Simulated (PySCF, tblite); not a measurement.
# C₅H₁₁BO: geometry, infrared bands and NMR shifts

Aim: predict the infrared bands and NMR shifts of C₅H₁₁BO (`C/C=C/BCOC`).

Programs: tblite 0.8.0 and PySCF 2.14.0, with density-fitted response routines of our own. Each step states its level of theory. These are calculated values for one molecule in the gas phase, unless marked as measured. Atoms count from 0, in the outputs and in this text.

### 1 The starting structure

18 atoms, charge 0, multiplicity 1; geometry from: force field or distance geometry start.

Bonds of the start (Å): C0–C1 1.48, C1–C2 1.35, C2–B3 1.55, B3–C4 1.58, C4–O5 1.41, O5–C6 1.42, C0–H7 1.11, C0–H8 1.11, C0–H9 1.11, C1–H10 1.10, C2–H11 1.09, B3–H12 1.20, C4–H13 1.12, C4–H14 1.10, C6–H15 1.12, C6–H16 1.11, C6–H17 1.10.

### 2 Geometry optimisation with GFN2-xTB

What the job is given:

```
{"job": {"kind": "relax", "xc": "GFN2-xTB", "basis": "xTB"}, "charge": 0, "multiplicity": 1}
C     -3.460200     0.233300    -0.283800
C     -2.352800    -0.254200     0.568100
C     -1.068600    -0.185100     0.165400
B      0.105000    -0.688600     1.046100
C      1.602200    -0.604100     0.540400
O      1.930800     0.753500     0.334500
C      3.259000     0.847100    -0.146400
H     -4.430900     0.088400     0.242400
H     -3.333600     1.316400    -0.487700
H     -3.489700    -0.324300    -1.237800
H     -2.588700    -0.685200     1.548600
H     -0.850100     0.240800    -0.808800
H     -0.118500    -1.174200     2.123100
H      1.673400    -1.175400    -0.422400
H      2.259300    -1.057900     1.302500
H      3.980300     0.426000     0.602900
H      3.365800     0.340800    -1.124600
H      3.508400     1.909100    -0.287500
```

Launch:

```bash
$ OMP_NUM_THREADS=1 python probes_run.py task.json out
```

The driver reads the jobs from task.json and runs them one after another.

Log:

```text
step      E/eV     max force
  0    -586.28058    1.100
  1    -586.36824    0.462
  2    -586.39925    0.392
  3    -586.40862    0.240
  4    -586.41517    0.182
  5    -586.41960    0.195
  6    -586.42302    0.165
  7    -586.42560    0.118
  8    -586.42738    0.117
  9    -586.42881    0.094
 10    -586.43003    0.083
 11    -586.43107    0.072
 12    -586.43189    0.081
 13    -586.43258    0.079
 14    -586.43338    0.068
 15    -586.43438    0.091
 16    -586.43549    0.092
 17    -586.43651    0.064
 18    -586.43737    0.066
 19    -586.43821    0.071
 20    -586.43912    0.076
 21    -586.44016    0.079
 22    -586.44142    0.103
 23    -586.44318    0.134
 24    -586.44575    0.152
 25    -586.44906    0.185
 26    -586.45267    0.156
 27    -586.45618    0.178
 28    -586.46002    0.218
 29    -586.46522    0.214
 30    -586.47097    0.179
 31    -586.47114    0.396
 32    -586.47668    0.123
 33    -586.47846    0.079
 34    -586.47981    0.079
 35    -586.48193    0.086
 36    -586.48335    0.101
 37    -586.48611    0.141
 38    -586.48950    0.150
 39    -586.49522    0.210
 40    -586.50178    0.196
 41    -586.50817    0.175
 42    -586.51486    0.200
 43    -586.52293    0.294
 44    -586.49536    0.692
 45    -586.53522    0.215
 46    -586.54041    0.171
 47    -586.55047    0.235
 48    -586.55379    0.152
 49    -586.56002    0.128
 50    -586.56247    0.134
 51    -586.56392    0.141
 52    -586.56576    0.127
 53    -586.56791    0.092
 54    -586.56954    0.096
 55    -586.57077    0.111
 56    -586.57173    0.085
 57    -586.57263    0.086
 58    -586.57346    0.076
 59    -586.57434    0.071
 60    -586.57514    0.087
 61    -586.57646    0.091
 62    -586.57788    0.077
 63    -586.57941    0.079
 64    -586.58076    0.082
 65    -586.58191    0.089
 66    -586.58287    0.074
 67    -586.58377    0.082
 68    -586.58474    0.086
 69    -586.58577    0.085
 70    -586.58678    0.095
 71    -586.58780    0.077
 72    -586.58858    0.064
 73    -586.58929    0.061
 74    -586.58985    0.052
 75    -586.59027    0.044
 76    -586.59069    0.046
 77    -586.59119    0.042
 78    -586.59170    0.048
 79    -586.59213    0.050
 80    -586.59249    0.046
 81    -586.59292    0.046
 82    -586.59350    0.056
 83    -586.59411    0.056
 84    -586.59453    0.035
 85    -586.59479    0.040
 86    -586.59499    0.032
 87    -586.59516    0.025
 88    -586.59527    0.021
 89    -586.59533    0.018
 90    -586.59537    0.018
 91    -586.59543    0.024
 92    -586.59552    0.026
 93    -586.59562    0.023
 94    -586.59571    0.023
 95    -586.59577    0.021
 96    -586.59585    0.022
 97    -586.59595    0.024
 98    -586.59606    0.020
 99    -586.59615    0.019
100    -586.59623    0.019
101    -586.59631    0.021
102    -586.59642    0.023
103    -586.59653    0.027
104    -586.59665    0.027
105    -586.59678    0.027
106    -586.59697    0.026
107    -586.59726    0.034
108    -586.59761    0.040
109    -586.59792    0.043
110    -586.59819    0.041
111    -586.59847    0.042
112    -586.59875    0.054
113    -586.59910    0.047
114    -586.59941    0.030
115    -586.59953    0.020
116    -586.59959    0.021
117    -586.59967    0.016
118    -586.59973    0.019
119    -586.59983    0.021
120    -586.59995    0.026
121    -586.60011    0.025
122    -586.60023    0.023
123    -586.60032    0.030
124    -586.60039    0.024
125    -586.60046    0.020
126    -586.60051    0.012
127    -586.60053    0.012
128    -586.60055    0.011
129    -586.60057    0.011
130    -586.60059    0.011
131    -586.60061    0.011
132    -586.60065    0.014
133    -586.60070    0.020
134    -586.60076    0.018
135    -586.60082    0.017
136    -586.60088    0.019
137    -586.60094    0.017
138    -586.60099    0.015
139    -586.60102    0.012
140    -586.60105    0.010
141    -586.60108    0.012
142    -586.60110    0.011
143    -586.60111    0.009
```

Step by step: (not every step is listed)

```
step  energy from step 0 (eV)  largest force (eV/Å)
   0                   0.0000                1.1000
   1                  -0.0877                0.4622
   2                  -0.1187                0.3922
   3                  -0.1280                0.2397
   4                  -0.1346                0.1823
   5                  -0.1390                0.1952
   6                  -0.1424                0.1648
   7                  -0.1450                0.1177
   8                  -0.1468                0.1166
  21                  -0.1596                0.0794
  34                  -0.1992                0.0790
  47                  -0.2699                0.2352
  60                  -0.2946                0.0872
  73                  -0.3087                0.0611
  86                  -0.3144                0.0316
  99                  -0.3156                0.0188
 112                  -0.3182                0.0539
 125                  -0.3199                0.0196
 138                  -0.3204                0.0147
 139                  -0.3204                0.0116
 140                  -0.3205                0.0103
 141                  -0.3205                0.0118
 142                  -0.3205                0.0108
 143                  -0.3205                0.0086
```

Close pairs (by a distance rule), those that changed most:

```
  bond  before (Å)  after (Å)  change (Å)
B3–H12       1.202      1.172      -0.030
 C0–H7       1.114      1.091      -0.023
C6–H15       1.122      1.099      -0.023
 C0–H8       1.109      1.087      -0.022
 C2–B3       1.551      1.533      -0.018
C4–H13       1.122      1.105      -0.016
 O5–C6       1.416      1.399      -0.016
 C0–H9       1.105      1.091      -0.015
```

The final coordinates are the input of the step that follows.

### 3 Vibrational analysis with GFN2-xTB

What the job is given:

```
{"job": {"kind": "ir", "xc": "GFN2-xTB", "basis": "xTB"}, "charge": 0, "multiplicity": 1}
C     -3.447142     0.399039    -0.200060
C     -2.337108    -0.398937     0.387440
C     -1.032946    -0.118957     0.270905
B      0.085365    -0.966109     0.889314
C      1.610084    -0.595284     0.683109
O      1.831393     0.557368    -0.114263
C      3.188659     0.852930    -0.283469
H     -4.123622     0.735101     0.586529
H     -3.069366     1.264365    -0.739123
H     -4.030347    -0.219076    -0.883460
H     -2.647355    -1.274059     0.946823
H     -0.764461     0.762399    -0.300882
H     -0.151731    -1.914835     1.535616
H      2.141927    -1.454128     0.234265
H      2.090482    -0.449558     1.668104
H      3.685325     1.029844     0.681038
H      3.716961     0.038820    -0.799721
H      3.245123     1.757394    -0.887122
```

Log:

```text
mode    cm-1     km/mol
  1      62.0      7.40
  2      78.5      4.27
  3      81.5      1.79
  4     128.1      0.04
  5     165.3      1.45
  6     231.3      3.54
  7     232.9      0.22
  8     237.6      1.62
  9     324.6      2.04
 10     452.8      1.34
 11     556.7      3.66
 12     596.9     15.47
 13     711.0     12.11
 14     811.9     96.16
 15     826.0     13.31
 16     944.2     28.33
 17    1011.5     13.51
 18    1015.4     31.17
 19    1022.2     37.25
 20    1038.9      6.10
 21    1100.6     91.16
 22    1111.0     65.17
 23    1137.7      2.08
 24    1161.5     34.04
 25    1187.3     67.61
 26    1206.0     23.57
 27    1279.9     57.06
 28    1300.7     20.85
 29    1315.1      0.99
 30    1392.6      6.82
 31    1411.6      4.70
 32    1460.0     25.88
 33    1468.2      5.59
 34    1474.0     32.21
 35    1474.8      4.19
 36    1497.5      2.27
 37    1651.3    257.43
 38    2624.3    140.05
 39    2780.0     73.17
 40    2827.9     60.22
 41    2867.8     72.26
 42    2896.6     80.53
 43    2989.6     21.24
 44    3005.8     23.22
 45    3019.4     30.09
 46    3032.5      4.93
 47    3042.3      0.19
 48    3051.6    109.36
```

Which atoms move in the most intense modes:

```
cm⁻¹  km/mol                                atoms
 812    96.2           B3 28 %, H12 18 %, C4 13 %
1101    91.2  O5 15 %, H11 15 %, C1 13 %, H8 12 %
1651   257.4                     C1 50 %, C2 42 %
2624   140.1                             H12 92 %
2780    73.2                   H14 47 %, H13 44 %
2868    72.3                   H16 47 %, H15 44 %
2897    80.5                   H15 49 %, H16 46 %
3052   109.4          H11 40 %, H8 27 %, H10 25 %
```

### 4 NMR shieldings: PBE0/pcSseg-1

The job, as its differences from that of step 3:

```diff
@@ -1,2 +1,2 @@
-{"job": {"kind": "ir", "xc": "GFN2-xTB", "basis": "xTB"}, "charge": 0, "multiplicity": 1}
+{"job": {"kind": "nmr", "xc": "PBE0", "basis": "pcSseg-1"}, "charge": 0, "multiplicity": 1}
 C     -3.447142     0.399039    -0.200060
```

With the program's defaults for keys left out, this is: GIAO PBE0/pcSseg-1 NMR shielding, non-relativistic, gas phase.

Log:

```text
coarse grid: 14424 points
cycle   1  E = -296.6521157581  dE =  6.220e-01  |g| = 6.071e-01  |ddm| = 3.521e+00
cycle   2  E = -296.5791521809  dE =  7.296e-02  |g| = 8.673e-01  |ddm| = 1.399e+00
cycle   3  E = -296.7325575606  dE = -1.534e-01  |g| = 1.065e-01  |ddm| = 9.041e-01
cycle   4  E = -296.7347377923  dE = -2.180e-03  |g| = 3.735e-02  |ddm| = 9.794e-02
cycle   5  E = -296.7350505996  dE = -3.128e-04  |g| = 1.478e-02  |ddm| = 3.772e-02
cycle   6  E = -296.7351040643  dE = -5.346e-05  |g| = 4.289e-03  |ddm| = 1.417e-02
cycle   7  E = -296.7351083060  dE = -4.242e-06  |g| = 5.937e-04  |ddm| = 3.464e-03
final grid: 137552 points
cycle   8  E = -296.7864359659  dE = -3.464e-05  |g| = 1.204e-02  |ddm| = 2.806e-02
cycle   9  E = -296.7864180022  dE =  1.796e-05  |g| = 1.588e-02  |ddm| = 1.744e-02
cycle  10  E = -296.7864657070  dE = -4.770e-05  |g| = 1.705e-03  |ddm| = 1.007e-02
cycle  11  E = -296.7864663438  dE = -6.369e-07  |g| = 1.657e-04  |ddm| = 1.653e-03
cycle  12  E = -296.7864663472  dE = -3.373e-09  |g| = 1.170e-04  |ddm| = 2.112e-04
cycle  13  E = -296.7864663504  dE = -3.152e-09  |g| = 3.311e-05  |ddm| = 1.021e-04
cycle  14  E = -296.7864663506  dE = -2.934e-10  |g| = 6.002e-06  |ddm| = 3.342e-05
converged SCF energy = -296.7864663506

GIAO shielding tensors (ppm)
atom      isotropic    diamagn.    paramagn.     s11        s22        s33       span
  0 C      159.633     248.267     -88.634    145.910    149.713    183.277     37.367
  1 C       12.452     256.659    -244.207   -106.630     -5.255    149.240    255.870
  2 C       43.480     258.163    -214.683    -73.291     34.516    169.217    242.508
  3 B       30.035     190.229    -160.194    -31.440      7.124    114.421    145.860
  4 C      106.899     250.150    -143.251     81.804     82.531    156.362     74.558
  5 O      323.851     401.499     -77.648    309.741    318.973    342.840     33.100
  6 C      123.134     242.039    -118.906     92.772     94.234    182.396     89.624
  7 H       29.443      26.800       2.643     26.237     27.318     34.774      8.538
  8 H       29.624      30.328      -0.704     26.089     29.242     33.541      7.453
  9 H       29.443      27.267       2.176     26.282     27.275     34.772      8.490
 10 H       24.474      32.518      -8.044     21.761     23.593     28.069      6.308
 11 H       24.244      35.517     -11.273     18.586     23.155     30.991     12.405
 12 H       25.071      31.382      -6.311     19.920     27.365     27.928      8.009
 13 H       27.895      31.189      -3.294     24.599     25.832     33.253      8.654
 14 H       27.893      30.811      -2.917     24.559     25.902     33.219      8.661
 15 H       28.457      28.066       0.392     25.074     26.176     34.122      9.048
 16 H       28.424      28.348       0.076     24.984     26.165     34.121      9.137
 17 H       27.785      28.977      -1.193     23.659     25.757     33.938     10.279
```

It took 39 s on 1 thread of Arm Neoverse N1, shared host; peak memory 0.78 GiB.

The references, computed at this level on geometries of the same kind, shield at (ppm): 1H TMS 31.72, 13C TMS 186.9, 17O H2O 336.1, 11B BF3·OEt2 100.1. Their shielding less the atom's gives the shift. The references are single molecules in the gas phase, so shifts against H2O, NH3, PH3, H3PO4 or CFCl3 are not on the usual liquid scales and can be off by tens of ppm. Atoms listed in one row are averaged.

```
        atoms                               environment  σ (ppm)  δ (ppm)  δ scaled to CDCl3
           C1                                 alkene CH     12.5    174.5              168.4
           C2                                 alkene CH     43.5    143.4              138.1
           C4                 sp3 CH2 bonded to B and O    106.9     80.0               76.2
           C6                 methyl carbon bonded to O    123.1     63.8               60.3
           C0                     allylic methyl carbon    159.6     27.3               24.7
          H11                  hydrogen on an alkene CH    24.24     7.47               7.15
          H10                  hydrogen on an alkene CH    24.47     7.24               6.93
          H12         hydrogen on a boron bonded to 2 C    25.07     6.65                  –
     H13, H14  hydrogen on an sp3 CH2 bonded to B and O    27.89     3.82               3.71
H15, H16, H17   hydrogen on a methyl carbon bonded to O    28.22     3.50               3.40
   H7, H8, H9      hydrogen on an allylic methyl carbon    29.50     2.21               2.19
           B3                    boron bonded to 2 C, H     30.0     70.0                  –
           O5                              ether oxygen    323.9     12.2                  –
```

The scaled column applies a straight-line fit of computed shieldings to shifts measured in CDCl3 (root-mean-square error 0.16 ppm for H, 1.9 ppm for C).

The run also stored atomic charges by several schemes (e):

```
atoms  Mulliken    IAO  Hirshfeld  ESP fit
   C0     -0.21  -0.43      -0.11    -0.45
   C1     -0.21  -0.04       0.01     0.17
   C2     -0.29  -0.29      -0.13    -0.43
   B3      0.35   0.14       0.14     0.26
   C4     -0.15  -0.19      -0.07     0.11
   O5     -0.52  -0.39      -0.15    -0.28
   C6     -0.02  -0.19      -0.04    -0.26
```

Mayer bond orders: C0–C1 1.07, C1–C2 1.79, C2–B3 1.07, B3–C4 1.00, C4–O5 0.89, O5–C6 0.95.

### 5 Summary of results

```
                                                              quantity                                   value
                             strongest single infrared mode (GFN2-xTB)                   1651 cm⁻¹, 257 km/mol
                                          zero-point energy (GFN2-xTB)                           93.3 kcal/mol
                                13C shifts against TMS (PBE0/pcSseg-1)      174.5, 143.4, 80.0, 63.8, 27.3 ppm
1H shifts against TMS (PBE0/pcSseg-1, means over atoms taken as alike)  7.47, 7.24, 6.65, 3.82, 3.50, 2.21 ppm
                           11B shifts against BF3·OEt2 (PBE0/pcSseg-1)                                70.0 ppm
                                17O shifts against H2O (PBE0/pcSseg-1)                                12.2 ppm
```

What this shows: Relaxing lowered the energy by 0.321 eV in 143 steps; the close pair that moved most is B3–H12, from 1.202 to 1.172 Å. All 48 modes are real, so the xTB geometry is a minimum. The strongest single mode, at 1651 cm⁻¹, moves mainly C1 and C2. Unscaled tight-binding wavenumbers are off by several per cent, some by more. Its intensities can rank the bands wrongly. At PBE0/pcSseg-1: The widest tensor belongs to C1: span 256 ppm, with a paramagnetic part of -244 ppm.
